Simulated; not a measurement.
# CuPdF4: a trial structure relaxed

Aim: relax CuPdF4 from this start, HoCdCu4 type (F-43m, No. 216), and see where it ends.

Computed with an electronic-structure code (DFT PBE, scalar-relativistic, plane waves, PAW, unless a step's input says otherwise).

## (1) The structure to begin with

The structure is cubic, space group F-43m (No. 216). The conventional cell has a = 6.378 Å, b = 6.378 Å, c = 6.378 Å, α = 90.00°, β = 90.00°, γ = 90.00°. Cu (site symmetry -43m) is surrounded by 12 F at 2.65 Å and 4 Pd at 2.76 Å. Pd (site symmetry -43m) has 12 F at 2.64 Å and 4 Cu at 2.76 Å in its first shell of neighbours. F (site symmetry 3m) has 6 F at 2.24 to 2.27 Å and 3 Pd at 2.64 Å and 3 Cu at 2.65 Å in its first shell of neighbours.

Structure file:

```cif
data_structure
_symmetry_space_group_name_H-M 'P 1'
_symmetry_Int_Tables_number 1
_cell_length_a 4.5099
_cell_length_b 4.5099
_cell_length_c 4.5099
_cell_angle_alpha 60.000
_cell_angle_beta 60.000
_cell_angle_gamma 60.000
_cell_volume 64.86
loop_
_atom_site_label
_atom_site_type_symbol
_atom_site_fract_x
_atom_site_fract_y
_atom_site_fract_z
_atom_site_occupancy
Cu1 Cu 0.25000 0.25000 0.25000 1
Pd1 Pd 0.00000 0.00000 0.00000 1
F1 F 0.62577 0.12269 0.62577 1
F2 F 0.62577 0.62577 0.12269 1
F3 F 0.62577 0.62577 0.62577 1
F4 F 0.12269 0.62577 0.62577 1
```

## (2) A first look at the start

Contents of input.yaml:

```yaml
crystal:
  lattice:
    - [0.0, 3.1890141573, 3.1890141573]
    - [3.1890141573, 0.0, 3.1890141573]
    - [3.1890141573, 3.1890141573, 0.0]
  atoms:
    - { symbol: Cu, position: [0.25, 0.25, 0.25], spin: 1.0 }
    - { symbol: Pd, position: [0.0, 0.0, 0.0] }
    - { symbol: F, position: [0.62577, 0.12269, 0.62577] }
    - { symbol: F, position: [0.62577, 0.62577, 0.12269] }
    - { symbol: F, position: [0.62577, 0.62577, 0.62577] }
    - { symbol: F, position: [0.12269, 0.62577, 0.62577] }
basis:
  ecutwfc: 420
kpoints:
  mp_grid: { grid: [6, 6, 6] }
hamiltonian:
  xc: pbe
scf:
  occupations: { method: gaussian, width: 0.1 }
  lower_state_search: "off"
output:
  forces: true
  stress: true
  eigenvalues: true
  populations: true
magnetization:
  spin_polarized: true
```

Launch:

```
dft run input.yaml --threads 1 --pin off --max-ram 2560MiB --backend cpu --events-out ev --progress --plain --runs-dir out
```

Log, shortened:

```text
Warning: RAYON_NUM_THREADS=1 ignored (pool sized by the plan → 1); use --threads N
[...]
Pseudopotentials: kind: paw
Pseudopotential: Cu, paw, valence charge 19, recommended cutoff 420 eV (normal), Cu.paw
Pseudopotential: Pd, paw, valence charge 18, recommended cutoff 420 eV (normal), Pd.paw
Pseudopotential: F, paw, valence charge 7, recommended cutoff 420 eV (normal), F.paw
Functional definition: PBE
[...]
Crystal: 6 atoms, lattice volume = 64.863 Å³
Basis set: ecut = 420 eV, 1243 PW (Γ), exchange–correlation on 64×64×64 points (8 copies of the dense FFT grid, shifted against one another)
Bands: 40, of which v1, the nominal top of the filled ones, is band 33 counted from 1 (32 counted from 0)
Symmetry: 24 space group operations
[...]
  atom   3  F      0.14949799    -0.14949799     0.14949799
  atom   4  F      0.14949799     0.14949799    -0.14949799
  atom   5  F     -0.14949799    -0.14949799    -0.14949799
  atom   6  F     -0.14949799     0.14949799     0.14949799
[...]
--- Stress (GPa, compression-positive) ---
        5.924882      -0.000000       0.000000
       -0.000000       5.924882      -0.000000
       -0.000000      -0.000000       5.924882
  P = ⅓ Tr σ = 5.9249 GPa (59.249 kbar)
--- Band table (eV; the first three rows and the last of 32) ---
[...]
--- Löwdin populations: 6 sites ---
  site symbol       q [e]    m [muB]
     0     Cu     18.2075     0.2351
     1     Pd     16.8727     0.8341
     2      F      7.4078    -0.2941
     3      F      7.4078    -0.2941
     4      F      7.4078    -0.2941
     5      F      7.4078    -0.2941
  spilling = 0.004440 (of n_electrons = 65.000000)
```

Run time: 48 s. Hardware: 1 thread of Arm Neoverse N1, shared host; peak memory 0.35 GiB.

Site by site:

```tsv
atom	moment in the atom's sphere (μB)	Löwdin electrons
Cu1	0.23	18.21
Pd2	0.83	16.87
F3	-0.30	7.41
F4	-0.30	7.41
F5	-0.30	7.41
F6	-0.30	7.41
```

The Löwdin counts miss 0.29 of the 65 electrons, which the atomic orbitals do not span, so they are no charges.

The probe gives pressure 5.9 GPa, largest force 0.26 eV/Å, gap on this mesh none (metal). With stress or forces this large, a rough relaxation on a coarse mesh goes ahead of the careful one.

[end of part 1 of 3]
